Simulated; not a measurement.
# KOH (SMILES [OH][K]) at wB97X/def2-TZVPPD

Aim: the electronic atomisation energy of KOH at wB97X/def2-TZVPPD, from 4 runs. 

The calculation is run with an electronic-structure code.

55 further runs of the same task are left out: 5 that didn't finish, 50 set aside as unsound or not needed.

## (1) The structure to begin with

KOH has 3 atoms, charge 0, and is taken as a singlet. SMILES: `[OH][K]`. The coordinates come from a PBE0-D4/def2-TZVP relaxation.

Bond lengths: O1–K2 2.210 Å, O1–H3 0.955 Å. Angles: K2–O1–H3 180.0°.

## (2) The energy at wB97X/def2-TZVPPD

input.yaml

```yaml
crystal:
  periodic: [false, false, false]
  atoms:
    - {symbol: O, position_ang: [-0.368800, 0.046800, -0.196900]}
    - {symbol: K, position_ang: [1.559600, -0.315600, 0.819400]}
    - {symbol: H, position_ang: [-1.201800, 0.204000, -0.635700]}
basis:
  gaussian:
    orbitals: def2-TZVPPD.json
hamiltonian:
  xc: {name: wB97X}
accuracy: high
output: {orbitals: {seedname: orbitals}}
```

The basis set def2-TZVPPD is read from a file made from the Basis Set Exchange's data (not shown).

On the command line:

```console
$ dft run input.yaml --threads 1 --pin off --max-ram 3480MiB --events-out events.jsonl --progress --plain --runs-dir runs
```

Log:

```text
Warning: RAYON_NUM_THREADS=1 ignored (pool sized by the plan → 1); use --threads N
Functional definition: wB97X
  name "wB97X"
  parameter omega = 0.3/bohr
  parameter cx = 0.157706
  parameter cx1 = 0.726479
  parameter cx2 = 1.04760
  parameter cx3 = -5.70635
  parameter cx4 = 13.2794
  parameter css1 = -4.33879
  parameter css2 = 18.2308
  parameter css3 = -31.7430
  parameter css4 = 17.2901
  parameter cos1 = 2.37031
  parameter cos2 = -11.3995
  parameter cos3 = 6.58405
  parameter cos4 = -3.78132
  exchange = spin_sum(e_x_unif_sr(omega)*poly(b97_u_x, 1 - cx, cx1, cx2, cx3, cx4)) + cx*exact_x_sr(omega)
      + exact_x_lr(omega)
  correlation = spin_sum(e_c_pw_same_spin*poly(b97_u_same, 1, css1, css2, css3, css4))
      + integral(e_c_pw_opposite_spin*poly(b97_u_opposite, 1, cos1, cos2, cos3, cos4))
1400 factors; integrals over basis functions are off by at most 4.2e-9 eV
373 factors; integrals over basis functions are off by at most 1.8e-9 eV
mean field evaluation 1: about -18381.4773 eV, gradient 6.6e1 eV
mean field evaluation 2: about -18292.2357 eV, gradient 1.6e2 eV
mean field evaluation 4: about -18389.1185 eV, gradient 2.8e0 eV
mean field evaluation 8: about -18389.1537 eV, gradient 5.6e-1 eV
mean field evaluation 16: about -18389.1544 eV, gradient 6.4e-5 eV
mean field -18389.15444721 eV, -675.7889613185 hartree, gradient 3.4e-8 eV, S^2 0.000000; 0 other end points of the search recorded, 0 dependent functions left out
reference -18389.15444325 eV, -675.7889611727 hartree; 14, 14 occupied and 79, 79 virtual orbitals, 1400 factors
Total energy: -18389.15444325 eV, -675.7889611727 hartree
```

Wall time 30 s (1 thread of Arm Neoverse N1, shared host); peak memory 0.47 GiB.

## (3) The H atom at the same level

molecule.yaml

```yaml
crystal:
  periodic: [false, false, false]
  atoms:
    - {symbol: H, position_ang: [0.000000, 0.000000, 0.000000]}
basis:
  gaussian:
    orbitals: def2-TZVPPD.json
magnetization:
  spin_polarized: true
  initial_magnetization: 1
hamiltonian:
  xc: {name: wB97X}
accuracy: high
```

The basis set def2-TZVPPD is read from a file made from the Basis Set Exchange's data (not shown).

Run the same way, it converges to -0.50139 Eh (log not shown).

## (4) The K atom at the same level

in.yaml

```yaml
crystal:
  periodic: [false, false, false]
  atoms:
    - {symbol: K, position_ang: [0.000000, 0.000000, 0.000000]}
basis:
  gaussian: {orbitals: def2-TZVPPD.json}
magnetization: {spin_polarized: true, initial_magnetization: 1}
hamiltonian: {xc: {name: wB97X}}
accuracy: high
```

The basis set def2-TZVPPD is read from a file made from the Basis Set Exchange's data (not shown).

Run the same way, it converges to -599.90239 Eh (log not shown).

## (5) The O atom

job.yaml

```yaml
crystal:
  periodic: [false, false, false]
  atoms:
    - symbol: O
      position_ang: [0.000000, 0.000000, 0.000000]
basis:
  gaussian: {orbitals: def2-TZVPPD.json}
magnetization: {spin_polarized: true, initial_magnetization: 2}
hamiltonian: {xc: {name: wB97X}}
accuracy: high
```

The basis set def2-TZVPPD is read from a file made from the Basis Set Exchange's data (not shown).

On the command line:

```console
$ dft run job.yaml --threads 1 --pin off --max-ram 3480MiB --events-out events.jsonl --progress --plain --runs-dir runs
```

Log:

```text
Warning: RAYON_NUM_THREADS=1 ignored (pool sized by the plan → 1); use --threads N
Functional definition: wB97X
  name "wB97X"
  parameter omega = 0.3/bohr
  parameter cx = 0.157706
  parameter cx1 = 0.726479
  parameter cx2 = 1.04760
  parameter cx3 = -5.70635
  parameter cx4 = 13.2794
  parameter css1 = -4.33879
  parameter css2 = 18.2308
  parameter css3 = -31.7430
  parameter css4 = 17.2901
  parameter cos1 = 2.37031
  parameter cos2 = -11.3995
  parameter cos3 = 6.58405
  parameter cos4 = -3.78132
  exchange = spin_sum(e_x_unif_sr(omega)*poly(b97_u_x, 1 - cx, cx1, cx2, cx3, cx4)) + cx*exact_x_sr(omega)
      + exact_x_lr(omega)
  correlation = spin_sum(e_c_pw_same_spin*poly(b97_u_same, 1, css1, css2, css3, css4))
      + integral(e_c_pw_opposite_spin*poly(b97_u_opposite, 1, cos1, cos2, cos3, cos4))
387 factors; integrals over basis functions are off by at most 3.2e-9 eV
129 factors; integrals over basis functions are off by at most 1.0e-9 eV
mean field evaluation 1: about -2042.8399 eV, gradient 6.9e0 eV
mean field evaluation 2: about -2042.9477 eV, gradient 1.8e0 eV
mean field evaluation 4: about -2042.9604 eV, gradient 6.9e-2 eV
mean field evaluation 8: about -2042.9602 eV, gradient 2.0e-3 eV
mean field evaluation 16: about -2042.9602 eV, gradient 5.1e-9 eV
mean field -2042.96016104 eV, -75.0774011502 hartree, gradient 5.0e-9 eV, S^2 2.005207; 0 other end points of the search recorded, 0 dependent functions left out
reference -2042.96015853 eV, -75.0774010579 hartree; 5, 3 occupied and 35, 37 virtual orbitals, 387 factors
Total energy: -2042.96015853 eV, -75.0774010579 hartree
```

Wall time 3.9 s (1 thread of Arm Neoverse N1, shared host); peak memory 0.15 GiB.

## (6) Outcome

Level: wB97X/def2-TZVPPD.

```
                     quantity          value
       molecule: total energy  -675.78896 Eh
        molecule: HOMO energy       -7.50 eV
        molecule: LUMO energy        0.17 eV
      molecule: HOMO–LUMO gap        7.66 eV
         H atom: total energy    -0.50139 Eh
                 H atom: ⟨S²⟩          0.750
         K atom: total energy  -599.90239 Eh
                 K atom: ⟨S²⟩          0.750
         O atom: total energy   -75.07740 Eh
                 O atom: ⟨S²⟩          2.005
electronic atomisation energy       8.375 eV
```

Taking the molecule apart into free atoms costs 8.38 eV (193 kcal/mol), before zero-point energy and without spin-orbit coupling.
